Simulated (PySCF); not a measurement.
# C₂H₃BO₂: NMR shifts and spin-spin couplings at several levels of theory, part 2 of 2

PySCF 2.14.0. Atoms count from 0. Earlier steps stand in the parts before.

### Step 10. Shielding tensors: PBE0/IGLO-III

The job: settings as JSON, then the geometry in Å.

```
{"job": {"kind": "nmr", "xc": "PBE0", "basis": "IGLO-III", "pop": true}, "charge": 0, "multiplicity": 1}
C      2.284093     0.281482    -0.043173
C      1.078243     0.132581    -0.021032
B     -0.451040    -0.058859     0.004148
O     -0.980667    -0.782972     1.028277
O     -1.170719     0.507884    -1.002927
H      3.350814     0.415425    -0.064897
H     -1.936324    -0.886454     1.002978
H     -2.121391     0.371369    -0.954027
```

Level: GIAO PBE0/IGLO-III NMR shielding, non-relativistic, gas phase.

Log:

```text
coarse grid: 7296 points
cycle   1  E = -253.0284936612  dE =  6.903e-01  |g| = 9.045e-01  |ddm| = 1.951e+00
cycle   2  E = -252.8768833423  dE =  1.516e-01  |g| = 1.295e+00  |ddm| = 9.267e-01
cycle   3  E = -253.1726744200  dE = -2.958e-01  |g| = 1.484e-01  |ddm| = 5.537e-01
cycle   4  E = -253.1762022769  dE = -3.528e-03  |g| = 9.258e-02  |ddm| = 8.927e-02
cycle   5  E = -253.1781976319  dE = -1.995e-03  |g| = 2.247e-02  |ddm| = 3.976e-02
cycle   6  E = -253.1783183506  dE = -1.207e-04  |g| = 2.371e-03  |ddm| = 1.097e-02
cycle   7  E = -253.1783195427  dE = -1.192e-06  |g| = 5.374e-04  |ddm| = 1.558e-03
final grid: 72160 points
cycle   8  E = -253.1793223342  dE = -8.334e-05  |g| = 5.157e-03  |ddm| = 5.293e-02
cycle   9  E = -253.1793203618  dE =  1.972e-06  |g| = 5.991e-03  |ddm| = 5.038e-03
cycle  10  E = -253.1793272500  dE = -6.888e-06  |g| = 8.660e-04  |ddm| = 2.509e-03
cycle  11  E = -253.1793273541  dE = -1.040e-07  |g| = 3.116e-04  |ddm| = 4.631e-04
cycle  12  E = -253.1793273728  dE = -1.869e-08  |g| = 1.392e-04  |ddm| = 1.721e-04
cycle  13  E = -253.1793273772  dE = -4.399e-09  |g| = 3.860e-05  |ddm| = 6.469e-05
cycle  14  E = -253.1793273775  dE = -3.680e-10  |g| = 5.457e-06  |ddm| = 1.611e-05
converged SCF energy = -253.1793273775

GIAO shielding tensors (ppm)
atom      isotropic    diamagn.    paramagn.     s11        s22        s33       span
  0 C       89.425     269.244    -179.820      3.842     16.356    248.075    244.233
  1 C       95.963     253.640    -157.678     -5.413      3.715    289.585    294.998
  2 B       80.639     192.117    -111.478     66.337     82.346     93.234     26.897
  3 O      205.076     384.364    -179.289    104.967    253.250    257.010    152.043
  4 O      204.868     384.348    -179.480    104.774    253.112    256.717    151.943
  5 H       29.325      30.894      -1.568     24.566     24.748     38.662     14.096
  6 H       28.748      30.564      -1.816     23.309     24.944     37.990     14.681
  7 H       28.742      30.564      -1.822     23.307     24.924     37.996     14.689
```

Run time: 12 s. Hardware: 1 thread of Arm Neoverse V1, shared host; peak memory 0.88 GiB.

This run: δ C0 94.4, C1 87.8, B2 19.3, O3 122.2, H6 2.63, H5 2.05 ppm (means over like atoms).

### Step 11. Shielding tensors: PBE0/pcSseg-0

Settings changed since step 10:

```diff
@@ -1,2 +1,2 @@
-{"job": {"kind": "nmr", "xc": "PBE0", "basis": "IGLO-III", "pop": true}, "charge": 0, "multiplicity": 1}
+{"job": {"kind": "nmr", "xc": "PBE0", "basis": "pcSseg-0", "pop": true}, "charge": 0, "multiplicity": 1}
 C      2.284093     0.281482    -0.043173
```

With the program's defaults for keys left out, this is: GIAO PBE0/pcSseg-0 NMR shielding, non-relativistic, gas phase.

Log:

```text
coarse grid: 7296 points
cycle   1  E = -252.4238264475  dE =  6.563e-01  |g| = 7.488e-01  |ddm| = 2.946e+00
cycle   2  E = -252.3510390726  dE =  7.279e-02  |g| = 9.993e-01  |ddm| = 1.822e+00
cycle   3  E = -252.5301366429  dE = -1.791e-01  |g| = 1.273e-01  |ddm| = 1.015e+00
cycle   4  E = -252.5330606779  dE = -2.924e-03  |g| = 7.317e-02  |ddm| = 1.494e-01
cycle   5  E = -252.5343849932  dE = -1.324e-03  |g| = 1.121e-02  |ddm| = 6.614e-02
cycle   6  E = -252.5344191570  dE = -3.416e-05  |g| = 9.935e-04  |ddm| = 1.187e-02
cycle   7  E = -252.5344194277  dE = -2.706e-07  |g| = 3.049e-04  |ddm| = 1.546e-03
final grid: 72160 points
cycle   8  E = -252.4850062059  dE = -2.103e-05  |g| = 2.277e-03  |ddm| = 1.520e-02
cycle   9  E = -252.4850068559  dE = -6.500e-07  |g| = 1.741e-03  |ddm| = 4.255e-03
cycle  10  E = -252.4850076539  dE = -7.980e-07  |g| = 4.744e-04  |ddm| = 1.860e-03
cycle  11  E = -252.4850077041  dE = -5.013e-08  |g| = 1.923e-04  |ddm| = 5.325e-04
cycle  12  E = -252.4850077133  dE = -9.212e-09  |g| = 2.585e-05  |ddm| = 1.593e-04
cycle  13  E = -252.4850077135  dE = -1.732e-10  |g| = 7.545e-06  |ddm| = 3.249e-05
converged SCF energy = -252.4850077135

GIAO shielding tensors (ppm)
atom      isotropic    diamagn.    paramagn.     s11        s22        s33       span
  0 C       93.621     273.482    -179.862     11.587     20.175    249.100    237.513
  1 C      100.654     277.514    -176.860      4.371      7.704    289.888    285.516
  2 B       87.850     188.003    -100.154     76.550     82.982    104.017     27.467
  3 O      212.089     392.481    -180.392    105.651    256.825    273.791    168.140
  4 O      211.897     392.487    -180.590    105.484    256.511    273.696    168.212
  5 H       30.545      29.542       1.004     26.351     26.642     38.644     12.293
  6 H       30.054      29.191       0.863     25.484     25.828     38.850     13.366
  7 H       30.047      29.188       0.859     25.459     25.826     38.855     13.395
```

Wall time 2.7 s (1 thread of Arm Neoverse V1, shared host); peak memory 0.42 GiB.

This run: δ C0 99.9, C1 92.9, B2 17.0, O3 125.9, H6 2.78, H5 2.29 ppm (means over like atoms).

### Step 12. Indirect couplings: HF/pcJ-1

Settings changed since step 11:

```diff
@@ -1,2 +1,2 @@
-{"job": {"kind": "nmr", "xc": "PBE0", "basis": "pcSseg-0", "pop": true}, "charge": 0, "multiplicity": 1}
+{"job": {"kind": "j", "xc": "HF", "basis": "pcJ-1"}, "charge": 0, "multiplicity": 1}
 C      2.284093     0.281482    -0.043173
```

Level: HF/pcJ-1 indirect spin-spin coupling, non-relativistic, gas phase.

Log:

```text
final grid: 72160 points
cycle   1  E = -251.8459795143  dE =  8.278e-01  |g| = 6.709e-01  |ddm| = 2.437e+00
cycle   2  E = -251.9288269192  dE = -8.285e-02  |g| = 3.423e-01  |ddm| = 6.147e-01
cycle   3  E = -251.9476444228  dE = -1.882e-02  |g| = 6.319e-02  |ddm| = 2.056e-01
cycle   4  E = -251.9488101990  dE = -1.166e-03  |g| = 1.455e-02  |ddm| = 8.711e-02
cycle   5  E = -251.9488729478  dE = -6.275e-05  |g| = 6.454e-03  |ddm| = 2.466e-02
cycle   6  E = -251.9488859273  dE = -1.298e-05  |g| = 1.980e-03  |ddm| = 5.370e-03
cycle   7  E = -251.9488887093  dE = -2.782e-06  |g| = 8.213e-04  |ddm| = 3.034e-03
cycle   8  E = -251.9488898835  dE = -1.174e-06  |g| = 4.053e-04  |ddm| = 1.987e-03
cycle   9  E = -251.9488902237  dE = -3.402e-07  |g| = 1.480e-04  |ddm| = 1.282e-03
cycle  10  E = -251.9488902603  dE = -3.666e-08  |g| = 3.275e-05  |ddm| = 5.174e-04
cycle  11  E = -251.9488902611  dE = -8.216e-10  |g| = 6.524e-06  |ddm| = 8.257e-05
converged SCF energy = -251.9488902611

Indirect spin-spin couplings (Hz)
  i      j    bonds     total        FC       PSO       DSO        SD
  0 C    1 C    1    467.176   411.473    15.083     0.061    40.558
  0 C    2 B    2    -57.161   -59.921     1.831    -0.119     1.048
  0 C    3 O    3    -19.938   -19.408     0.001     0.038    -0.568
  0 C    4 O    3    -20.287   -19.757     0.006     0.038    -0.573
  0 C    5 H    1    483.292   479.873    -4.294     0.297     7.416
  0 C    6 H    4      2.018     2.802     0.638    -0.527    -0.895
  0 C    7 H    4      2.144     2.929     0.638    -0.528    -0.896
  1 C    2 B    1    220.572   221.749    -1.509     0.333    -0.002
  1 C    3 O    2     -3.447    -3.799    -0.049    -0.008     0.408
  1 C    4 O    2     -3.275    -3.628    -0.052    -0.008     0.414
  1 C    5 H    2   -108.419  -109.484     8.106    -1.173    -5.868
  1 C    6 H    3     10.634     9.862     0.584    -0.641     0.829
  1 C    7 H    3     10.591     9.819     0.585    -0.642     0.829
  2 B    3 O    1    -31.238   -35.720     4.672    -0.127    -0.063
  2 B    4 O    1    -31.295   -35.776     4.671    -0.128    -0.062
  2 B    5 H    3     59.946    59.664     0.711    -0.466     0.038
  2 B    6 H    2     -8.790    -7.740     0.005    -0.979    -0.076
  2 B    7 H    2     -8.712    -7.665     0.011    -0.983    -0.076
  3 O    4 O    2     -3.014    -0.255    -2.897    -0.025     0.163
  3 O    5 H    4     11.796    11.614    -0.070     0.149     0.102
  3 O    6 H    1   -111.022   -97.989   -12.768    -0.301     0.036
  3 O    7 H    3     -0.334    -1.236     0.557     0.087     0.258
  4 O    5 H    4     12.002    11.815    -0.067     0.149     0.105
  4 O    6 H    3     -0.346    -1.248     0.557     0.086     0.259
  4 O    7 H    1   -111.039   -98.008   -12.766    -0.301     0.036
  5 H    6 H    5     -0.685    -0.929     1.491    -1.624     0.376
  5 H    7 H    5     -0.755    -0.998     1.493    -1.625     0.376
```

It took 9.1 s on 1 thread of Arm Neoverse V1, shared host; peak memory 0.75 GiB.

It converged, yet the result is unsound: the reference is near a triplet instability, so Fermi-contact and spin-dipole terms are unreliable. Its HOMO lies at -10.75 eV, against -7.62 eV in step 3 (PBE0/6-31G*), a different level, so the two don't compare directly.

### Step 13. Run by run: NMR shifts

Shifts (ppm), means over like atoms, with basis size and wall time:

| run | C0 | C1 | H6 | H5 | B2 | O3 | functions | time |
| --- | --- | --- | --- | --- | --- | --- | --- | --- |
| PBE0/6-31G* | 82.8 | 76.4 | 2.67 | 1.94 | 17.1 | 102.1 | 76 | 4 s |
| PBE0/6-311+G(2d,p) | 92.3 | 85.8 | 2.46 | 2.07 | 18.2 | 118.4 | 153 | 11 s |
| PBE0/def2-SVP | 86.2 | 80.3 | 2.84 | 1.81 | 18.7 | 114.8 | 85 | 4.6 s |
| PBE0/def2-TZVP | 91.9 | 85.9 | 2.48 | 2.02 | 17.8 | 122.6 | 173 | 12 s |
| PBE0/cc-pVDZ | 86.5 | 80.2 | 2.54 | 1.88 | 19.0 | 117.7 | 85 | 4.4 s |
| PBE0/cc-pVTZ | 91.7 | 86.0 | 2.79 | 1.94 | 17.3 | 123.5 | 192 | 12 s |
| PBE0/aug-cc-pVDZ | 84.8 | 79.4 | 2.58 | 2.09 | 16.9 | 113.6 | 142 | 7.8 s |
| PBE0/IGLO-III | 94.4 | 87.8 | 2.63 | 2.05 | 19.3 | 122.2 | 205 | 12 s |
| PBE0/pcSseg-0 | 99.9 | 92.9 | 2.78 | 2.29 | 17.0 | 125.9 | 51 | 2.7 s |

### Step 14. What came out

What follows sums up all 2 parts.

```
                                                             quantity                                             value
                                                          point group                                               C2v
                                 rotational constants (main isotopes)                             10.24, 3.67, 2.70 GHz
                                 ¹³C shifts against TMS (PBE0/6-31G*)                                    82.8, 76.4 ppm
 ¹H shifts against TMS (PBE0/6-31G*, means over atoms taken as alike)                                    2.67, 1.94 ppm
                            ¹¹B shifts against BF3·OEt2 (PBE0/6-31G*)                                          17.1 ppm
¹⁷O shifts against H2O (PBE0/6-31G*, means over atoms taken as alike)                                         102.1 ppm
                                             range of the shift of O3                                102.1 to 125.9 ppm
                                        property runs in this session  10, of which 0 failed and 1 gave unsound results
```

In words: Single values in the summary come from the first run of each kind that ended normally (PBE0/6-31G*), which need not be the best level. Over 7 steps the energy fell by 0.102 eV; of the close pairs, C0–H5 changed most, 1.030 to 1.075 Å. At PBE0/6-31G*: Shielding is most anisotropic at C1 (span 258 ppm, paramagnetic term -136 ppm). In ppm, O3 (with its like atoms) moves most: its shift spreads over 23.7 ppm, from 102.1 (PBE0/6-31G*) to 125.9 (PBE0/pcSseg-0). Part of that comes from the computed reference.
